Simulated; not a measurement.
# GaBAs2: one candidate of a structure search, part 2 of 2

The task: take a trial cell of GaBAs2 to zero force and stress.

DFT PBE, scalar-relativistic, plane waves, PAW. Earlier steps stand in the parts before.

### 4 Relaxation on the finer mesh

The end of the coarse run is made exact in the group found at a tolerance of 0.06 Å and reduced to its primitive cell.

input.yaml

```yaml
crystal:
  lattice:
    - [3.7091633213, 0.0, 0.0]
    - [-1.8545816606, 3.212229663, 0.0]
    - [0.0, 0.0, 6.2325678079]
  atoms:
    - { symbol: Ga, position: [0.6666666667, 0.3333333333, 0.5036289231] }
    - { symbol: B, position: [0.3333333333, 0.6666666667, 0.0042097841] }
    - { symbol: As, position: [0.3333333333, 0.6666666667, 0.3405680575] }
    - { symbol: As, position: [0.6666666667, 0.3333333333, 0.8995932153] }
basis:
  ecutwfc: 420
kpoints:
  mp_grid: { grid: [12, 12, 6] }
hamiltonian:
  xc: pbe
scf:
  occupations: { method: gaussian, width: 0.01 }
output:
  forces: true
  stress: true
  eigenvalues: true
relax:
  adjacent_minimum: "off"
  f_tol: 0.01
  max_steps: 80
  cell: { stress_tol: 0.05 }
```

The run is started by

```sh
dft run input.yaml --threads 1 --pin off --max-ram 2560MiB --backend cpu --events-out ev --progress --plain --runs-dir out
```

The log of the run:

```text
Warning: RAYON_NUM_THREADS=1 ignored (pool sized by the plan → 1); use --threads N
Engine: dft, x86_64-unknown-linux-gnu
Pseudopotentials: kind: paw
Pseudopotential: Ga, paw, valence charge 13, recommended cutoff 420 eV (normal), Ga.paw
Pseudopotential: B, paw, valence charge 3, recommended cutoff 420 eV (normal), B.paw
Pseudopotential: As, paw, valence charge 15, recommended cutoff 420 eV (normal), As.paw
Functional definition: PBE
  parameter kappa = 0.804
  parameter beta = 0.06672455060314922
  exchange = pbe_x(kappa = kappa, mu = beta*pi^2/3)
  correlation = pbe_c(beta = beta)
Crystal: 4 atoms, lattice volume = 74.259 Å³
Basis set: ecut = 420 eV, 1449 PW (Γ), exchange–correlation on 50×50×90 points (8 copies of the dense FFT grid, shifted against one another)
Bands: 28, of which v1, the nominal top of the filled ones, is band 23 counted from 1 (22 counted from 0)
Symmetry: 6 space group operations
Space group: P3m1 (ITA 156), of the structure as read, at distance tolerance 4.2e-5 Å
k-points: 100 of 864 (time reversal used)
Non-local potential: Ga, projectors of the file, l = 0: 2, l = 1: 2, l = 2: 3, l = 3: 1
Non-local potential: B, projectors of the file, l = 0: 2, l = 1: 2, l = 2: 1
Non-local potential: As, projectors of the file, l = 0: 2, l = 1: 2, l = 2: 3, l = 3: 1
PAW form: soft (Blöchl's): semilocal exchange-correlation on the pseudo side does not see the compensation charge
PAW one-centre angular grid: Ga, 590 points (default); XC on 64 Gauss nodes
PAW one-centre angular grid: B, 110 points (default); XC on 64 Gauss nodes
PAW one-centre angular grid: As, 590 points (default); XC on 64 Gauss nodes
Initial density: superposition of atomic densities (neutral atoms: chi_scale 0, normalization atom), corrected by the library's trained network
Initial wavefunctions: pseudopotential atomic-orbital guess
Functional: x = pbe(κ = 0.804, μ = 0.2195149727645171), c = pbe(β = 0.06672455060314922)
SCF iter   1: F=—  HF=-13651.008422 eV  |F-HF|=—  |Δ(HF+E_count)|=         —  Δρ=1.83e-3  dr2=4.12e-3  ethr=1.77e-3  ⟨swp⟩=6.1  Hψ=11351  notcnv=0
preconditioner: auto → Resta (q_TF=auto, 2.519 Å⁻¹)  ε∞=3.9  [insulator: Δε(μ)=0.097 eV  Ē_g=12.855 eV  σ=0.010 eV  W_gap=1.00  n_scr=22 (ndim 8)  ℏωp=22.0 eV  f_vac=0.036  D(μ)=0.00/eV (n_scr^D=0)  ε∞_Penn≈3.9]
SCF iter   2: F=—  HF=-13651.006891 eV  |F-HF|=—  |Δ(HF+E_count)|=   1.53e-3  Δρ=1.04e-3  dr2=9.02e-4  ethr=8.95e-6  ⟨swp⟩=2.1  Hψ=5307  notcnv=0  defer=99
SCF iter   3: F=—  HF=-13651.006886 eV  |F-HF|=—  |Δ(HF+E_count)|=   5.31e-6  Δρ=5.05e-4  dr2=2.05e-4  ethr=1.96e-6  ⟨swp⟩=2.0  Hψ=4402  notcnv=0  defer=99
SCF iter   4: F=—  HF=-13651.006826 eV  |F-HF|=—  |Δ(HF+E_count)|=   5.96e-5  Δρ=1.68e-4  dr2=2.95e-5  ethr=4.46e-7  ⟨swp⟩=2.0  Hψ=4281  notcnv=0  defer=99
SCF iter   5: F=—  HF=-13651.006840 eV  |F-HF|=—  |Δ(HF+E_count)|=   1.36e-5  Δρ=6.22e-5  dr2=3.18e-6  ethr=6.42e-8  ⟨swp⟩=2.0  Hψ=5001  notcnv=0  defer=99
SCF iter   6: F=—  HF=-13651.006840 eV  |F-HF|=—  |Δ(HF+E_count)|=   1.76e-7  Δρ=3.24e-5  dr2=7.71e-7  ethr=6.91e-9  ⟨swp⟩=2.0  Hψ=5001  notcnv=0  defer=99
SCF iter   7: F=-13651.006840 eV  HF=-13651.006840 eV  |F-HF|=6.09e-8  |Δ(HF+E_count)|=   2.59e-7  Δρ=9.88e-6  dr2=5.76e-8  ethr=2.17e-10  ⟨swp⟩=6.4  Hψ=13667  notcnv=0
SCF 1 converged in 7 iterations: F = -13651.006840 eV  dr2 = 5.76e-8
relax step   1: F+E_penalty+E_count = -13651.00684028 eV  Δ(F+E_penalty+E_count) = +0.000e0 eV  max|allowed force component| = 2.831e-2 eV/Å  Δτ_max = 0.0000 Å  P = -0.087 GPa  Ω = 74.259 Å³  (7 SCF iters, dr2 threshold 1.00e-7 eV, accepted)
Crystal: 4 atoms, lattice volume = 74.198 Å³
Initial density: handed on by an earlier stage of this run
Initial wavefunctions: those handed on with the density
iter 1 solved again at ethr=3.42e-7 eV; its pass at ethr=3.10e-3 eV (dr2=1.57e-4 eV) is discarded
SCF iter   1: F=—  HF=-13651.006604 eV  |F-HF|=—  |Δ(HF+E_count)|=         —  Δρ=3.95e-4  dr2=1.87e-4  ethr=3.42e-7  ⟨swp⟩=2.0  Hψ=14518  notcnv=0
preconditioner: auto → Resta (q_TF=auto, 2.519 Å⁻¹)  ε∞=3.9  [insulator: Δε(μ)=0.075 eV  Ē_g=12.832 eV  σ=0.010 eV  W_gap=1.00  n_scr=22 (ndim 8)  ℏωp=22.0 eV  f_vac=0.034  D(μ)=0.00/eV (n_scr^D=0)  ε∞_Penn≈3.9]
SCF iter   2: F=—  HF=-13651.006566 eV  |F-HF|=—  |Δ(HF+E_count)|=   3.83e-5  Δρ=2.20e-4  dr2=4.23e-5  ethr=3.42e-7  ⟨swp⟩=2.0  Hψ=3216  notcnv=0
SCF iter   3: F=—  HF=-13651.006556 eV  |F-HF|=—  |Δ(HF+E_count)|=   9.98e-6  Δρ=5.66e-5  dr2=3.40e-6  ethr=9.19e-8  ⟨swp⟩=2.0  Hψ=3503  notcnv=0
SCF iter   4: F=—  HF=-13651.006555 eV  |F-HF|=—  |Δ(HF+E_count)|=   8.47e-7  Δρ=2.50e-5  dr2=4.38e-7  ethr=7.38e-9  ⟨swp⟩=2.0  Hψ=5100  notcnv=0
SCF iter   5: F=-13651.006555 eV  HF=-13651.006555 eV  |F-HF|=3.23e-8  |Δ(HF+E_count)|=   2.73e-7  Δρ=9.75e-6  dr2=8.39e-8  ethr=2.35e-10  ⟨swp⟩=5.7  Hψ=12238  notcnv=0
SCF 2 converged in 5 iterations: F = -13651.006555 eV  dr2 = 8.39e-8
relax step   2: F+E_penalty+E_count = -13651.00655470 eV  Δ(F+E_penalty+E_count) = +2.856e-4 eV  max|allowed force component| = 8.563e-2 eV/Å  Δτ_max = 0.0059 Å  P = -0.032 GPa  Ω = 74.198 Å³  energy of the carried Pulay correction = +2.203e-5 eV  (5 SCF iters, dr2 threshold 1.08e-7 eV, rejected (line search))
Crystal: 4 atoms, lattice volume = 74.195 Å³
iter 1 solved again at ethr=1.37e-7 eV; its pass at ethr=3.10e-3 eV (dr2=6.29e-5 eV) is discarded
SCF iter   1: F=—  HF=-13651.007070 eV  |F-HF|=—  |Δ(HF+E_count)|=         —  Δρ=2.49e-4  dr2=7.20e-5  ethr=1.37e-7  ⟨swp⟩=2.0  Hψ=14159  notcnv=0
preconditioner: auto → Resta (q_TF=auto, 2.519 Å⁻¹)  ε∞=3.9  [insulator: Δε(μ)=0.065 eV  Ē_g=12.836 eV  σ=0.010 eV  W_gap=1.00  n_scr=22 (ndim 8)  ℏωp=22.0 eV  f_vac=0.035  D(μ)=0.00/eV (n_scr^D=0)  ε∞_Penn≈3.9]
SCF iter   2: F=—  HF=-13651.007056 eV  |F-HF|=—  |Δ(HF+E_count)|=   1.40e-5  Δρ=1.43e-4  dr2=1.86e-5  ethr=1.37e-7  ⟨swp⟩=2.0  Hψ=3176  notcnv=0
SCF iter   3: F=—  HF=-13651.007050 eV  |F-HF|=—  |Δ(HF+E_count)|=   5.35e-6  Δρ=3.27e-5  dr2=1.13e-6  ethr=4.05e-8  ⟨swp⟩=2.1  Hψ=3698  notcnv=0
SCF iter   4: F=—  HF=-13651.007050 eV  |F-HF|=—  |Δ(HF+E_count)|=   2.72e-7  Δρ=1.55e-5  dr2=1.69e-7  ethr=2.47e-9  ⟨swp⟩=2.0  Hψ=4100  notcnv=0
SCF iter   5: F=—  HF=-13651.007050 eV  |F-HF|=—  |Δ(HF+E_count)|=   8.82e-8  Δρ=5.65e-6  dr2=2.99e-8  ethr=3.68e-10  ⟨swp⟩=2.0  Hψ=4054  notcnv=0
SCF iter   6: F=—  HF=-13651.007050 eV  |F-HF|=—  |Δ(HF+E_count)|=   1.38e-8  Δρ=1.53e-6  dr2=2.42e-9  ethr=6.49e-11  ⟨swp⟩=2.0  Hψ=3452  notcnv=0
SCF iter   7: F=—  HF=-13651.007050 eV  |F-HF|=—  |Δ(HF+E_count)|=   1.92e-9  Δρ=5.00e-7  dr2=1.98e-10  ethr=5.27e-12  ⟨swp⟩=2.0  Hψ=5097  notcnv=0
SCF iter   8: F=-13651.007050 eV  HF=-13651.007050 eV  |F-HF|=5.09e-11  |Δ(HF+E_count)|=  1.56e-10  Δρ=1.91e-7  dr2=2.14e-11  ethr=1.00e-12  ⟨swp⟩=5.0  Hψ=11151  notcnv=0
SCF 3 converged in 8 iterations: F = -13651.007050 eV  dr2 = 2.14e-11
relax step   3: F+E_penalty+E_count = -13651.00704981 eV  Δ(F+E_penalty+E_count) = -2.095e-4 eV  max|allowed force component| = 4.163e-3 eV/Å  Δτ_max = 0.0019 Å  P = -0.023 GPa  Ω = 74.195 Å³  energy of the carried Pulay correction = +2.295e-5 eV  (8 SCF iters, accepted)
Initial wavefunctions: pseudopotential atomic-orbital guess (no wavefunctions were taken with the density)
iter 1 solved again at ethr=1.78e-7 eV; its pass at ethr=3.10e-3 eV (dr2=8.18e-5 eV) is discarded
SCF iter   1: F=—  HF=-13651.006986 eV  |F-HF|=—  |Δ(HF+E_count)|=         —  Δρ=5.72e-5  dr2=5.07e-8  ethr=1.78e-7  ⟨swp⟩=3.0  Hψ=17719  notcnv=0
eigensolver tolerance schedule: the retry pair's looser diagonalisation over-reported the residual by 1613.89 of it (diagonalisation noise at 0.10 of the residual, at the tolerance the schedule requests for it); recorded, not acted on — ethr = c·dr2/N_el stays at c = 1.0e-1
preconditioner: auto → Resta (q_TF=auto, 2.519 Å⁻¹)  ε∞=3.9  [insulator: Δε(μ)=0.060 eV  Ē_g=12.833 eV  σ=0.010 eV  W_gap=1.00  n_scr=22 (ndim 8)  ℏωp=22.0 eV  f_vac=0.035  D(μ)=0.00/eV (n_scr^D=0)  ε∞_Penn≈3.9]
SCF iter   2: F=—  HF=-13651.007016 eV  |F-HF|=—  |Δ(HF+E_count)|=   3.02e-5  Δρ=2.89e-5  dr2=1.29e-8  ethr=1.10e-10  ⟨swp⟩=2.0  Hψ=4645  notcnv=0
SCF iter   3: F=—  HF=-13651.007026 eV  |F-HF|=—  |Δ(HF+E_count)|=   1.03e-5  Δρ=1.09e-6  dr2=2.17e-10  ethr=2.81e-11  ⟨swp⟩=2.0  Hψ=3527  notcnv=0
SCF iter   4: F=-13651.007026 eV  HF=-13651.007026 eV  |F-HF|=9.82e-11  |Δ(HF+E_count)|=   1.17e-8  Δρ=1.49e-7  dr2=7.47e-12  ethr=1.00e-12  ⟨swp⟩=5.0  Hψ=11875  notcnv=0
SCF 4 converged in 4 iterations: F = -13651.007026 eV  dr2 = 7.47e-12
relax step   4: F+E_penalty+E_count = -13651.00702639 eV  Δ(F+E_penalty+E_count) = +2.341e-5 eV  max|allowed force component| = 4.163e-3 eV/Å  Δτ_max = 0.0000 Å  P = -0.023 GPa  Ω = 74.195 Å³  stress off target by 3.08e-2 GPa  SCF on the basis re-selected at this cell (its energy is not comparable with the rows above)  (4 SCF iters)
basis re-selected at this cell: Δ(F+E_penalty+E_count) = +2.341e-5 eV, ΔP = -0.000 GPa vs the last step (what re-selecting the basis moved, of the pressure what is left beyond the Pulay correction that the steps carried, after the strain that the cell walked since its last selection, with what the two solves' SCF thresholds leave and, on support functions, any second-order correction that the steps lacked; it is no measure of the basis error at this ecutwfc). This SCF's stress stands 3.08e-2 GPa from its target on what of the cell is left free (relax.cell.stress_tol is 5.00e-2 GPa) and its largest allowed force component is 4.16e-3 eV/Å (relax.f_tol is 1.00e-2 eV/Å): within both
SCF converged after 4 iterations
Free energy (F): -13651.007026 eV
Harris-Foulkes:  -13651.007026 eV  (|F-HF|=9.82e-11)
Internal energy: -13651.007026 eV  (E = F + TS)
E sigma→0 (E₀):  -13651.007026 eV
Fermi energy:    9.729564 eV
--- Per-component energies (eV) ---
  E_band       = -533.299611
  E_kinetic    = 366.735969
  E_local      = -5765.085421  (includes V_loc(G=0)·N_el)
  E_nonlocal   = -904.155044
  E_hartree    = 2986.694333
  E_xc         = -258.472459
  E_vxc        = -253.274673  (∫ρ·V_xc dr)
  E_paw        = -5738.471060  (= ΣΔE_a)
  E_vpaw       = 49.090882  (= ΣTr[D̂ρ^β])
  E_aug_tail   = -0.000109  (compensation charges beyond the density's cutoff)
  E_ewald      = -4338.253234
  E_smearing   = -0.000000  (= −TS)
  E_closure    = -0.000000  (closes the sum)
  Σ components = -13651.007026   (vs F -13651.007026, Δ=0.00e0)
--- Forces (eV/Å), atoms counted from 1 ---
  atom   1  Ga    -0.00000000    -0.00000000    -0.00275206
  atom   2  B      0.00000000     0.00000000    -0.00230468
  atom   3  As     0.00000000     0.00000000     0.00089462
  atom   4  As    -0.00000000    -0.00000000     0.00416291
  max |Σ_I F_I| component: 7.90e-7 eV/Å
--- Stress (GPa, compression-positive) ---
       -0.030806       0.000000      -0.000000
        0.000000      -0.030806      -0.000000
       -0.000000      -0.000000      -0.006775
  P = ⅓ Tr σ = -0.0228 GPa (-0.228 kbar)
--- Band table (eV; the first three rows and the last of 100) ---
  k-point 0: bands = ["-26.8716", "-26.8644", "-26.8644", "-26.8585", "-26.8585", "-26.0567", "-26.0441", "-26.0441", "-26.0229", "-26.0229", "-5.7315", "-5.6853", "-5.6853", "-5.5966", "-5.5966", "-4.6834", "-2.5076", "1.4153", "7.2633", "7.2633", "8.5705", "9.6992", "9.6992", "9.7588", "10.8639", "11.9367", "11.9367", "12.9385"]
  k-point 1: bands = ["-26.8716", "-26.8644", "-26.8644", "-26.8585", "-26.8585", "-26.0567", "-26.0441", "-26.0441", "-26.0229", "-26.0229", "-5.7330", "-5.6853", "-5.6853", "-5.5966", "-5.5966", "-4.6000", "-2.7448", "1.8324", "7.3011", "7.3011", "7.5485", "9.5739", "9.5739", "9.8534", "11.7675", "12.0754", "12.0754", "12.7966"]
  k-point 2: bands = ["-26.8716", "-26.8644", "-26.8644", "-26.8585", "-26.8585", "-26.0567", "-26.0442", "-26.0442", "-26.0229", "-26.0229", "-5.7357", "-5.6854", "-5.6854", "-5.5967", "-5.5967", "-4.3710", "-3.2276", "2.8512", "5.9641", "7.3852", "7.3852", "9.3380", "9.3380", "9.9446", "12.3242", "12.3591", "12.3591", "13.3704"]
  k-point 99: bands = ["-26.8693", "-26.8646", "-26.8641", "-26.8575", "-26.8569", "-26.0545", "-26.0449", "-26.0445", "-26.0211", "-26.0209", "-5.8236", "-5.6650", "-5.6556", "-5.6033", "-5.6012", "-1.9149", "-1.6773", "1.6245", "2.1091", "4.0363", "5.0777", "6.3960", "7.3200", "10.9261", "11.4781", "13.3688", "14.0188", "14.4074"]
--- Relaxed structure (3 steps of the walk, 2 accepted, 1 SCFs on fresh bases) ---
  F+E_penalty+E_count = -13651.00702639 eV   max|allowed force component| = 4.163e-3 eV/Å   (the final SCF, on the basis selected at the relaxed cell)
  cell:  # Å, volume = 74.1950 Å³
    - [3.7055581169886644, -2.8839409130161957e-11, 1.3077449136627063e-20]
    - [-1.8527790584693564, 3.209107464526232, -1.3077449136743557e-20]
    - [2.1974251721505574e-20, -1.2686840147106846e-20, 6.239311329035157]
  atoms:
    - { symbol: Ga, position: [0.6666666666666667, 0.3333333333333333, 0.5037033420345324] }
    - { symbol: B, position: [0.33333333333333326, 0.6666666666666667, 0.004517533533686169] }
    - { symbol: As, position: [0.33333333333333326, 0.6666666666666667, 0.34045691792685573] }
    - { symbol: As, position: [0.6666666666666667, 0.3333333333333333, 0.8993221865049259] }
```

Run time: 77 s. Hardware: 1 thread of Intel Xeon Platinum 8259CL at 2.50GHz (Skylake/Cascade Lake), shared host; peak memory 0.51 GiB.

Relaxation path:

| step | energy from step 1 (eV/cell) | largest force component (eV/Å) | pressure (GPa) | volume (Å³) |
| --- | --- | --- | --- | --- |
| 1 | 0.0000 | 0.0283 | -0.09 | 74.26 |
| 2 | 0.0003 | 0.0856 | -0.03 | 74.20 |
| 3 | -0.0002 | 0.0042 | -0.02 | 74.19 |
| 4 | -0.0002 | 0.0042 | -0.02 | 74.19 |

Step 1 is the start. Step 4 repeats the geometry before it on a plane-wave basis chosen anew for that cell, so its energy need not be comparable with the rows above. Step 2 was tried and not accepted.

|  | before | after | change |
| --- | --- | --- | --- |
| a (Å) | 3.709 | 3.706 | -0.1 % |
| b (Å) | 3.709 | 3.706 | -0.1 % |
| c (Å) | 6.233 | 6.239 | +0.1 % |
| volume (Å³/atom) | 18.56 | 18.55 | -0.1 % |
| shortest distance (Å) | 2.096 | 2.096 | 0.0 % |
| space group (0.01 Å) | P3m1 | P3m1 | same |

Forces and stress were held to the start's 6 operations: a distortion of lower symmetry was not tested.

### 5 Results

What follows sums up all 2 parts.

| quantity | value |
| --- | --- |
| symmetry at the end (tolerance 0.02 Å) | space group P3m1 (No. 156) |
| conventional cell | a = 3.706 Å, b = 3.706 Å, c = 6.239 Å, α = 90.00°, β = 90.00°, γ = 120.00° |
| volume | 18.55 Å³/atom |
| energy over the elements | +0.05 eV/atom |
| gap on the mesh | 0.06 eV |

In words: The space group P3m1 (No. 156) is kept, at nearly the size of the first guess. The formation energy of this structure is too near zero to say whether it is bound against the elements. No finished test with a distortion of lower symmetry is shown, so the end may be a saddle point.
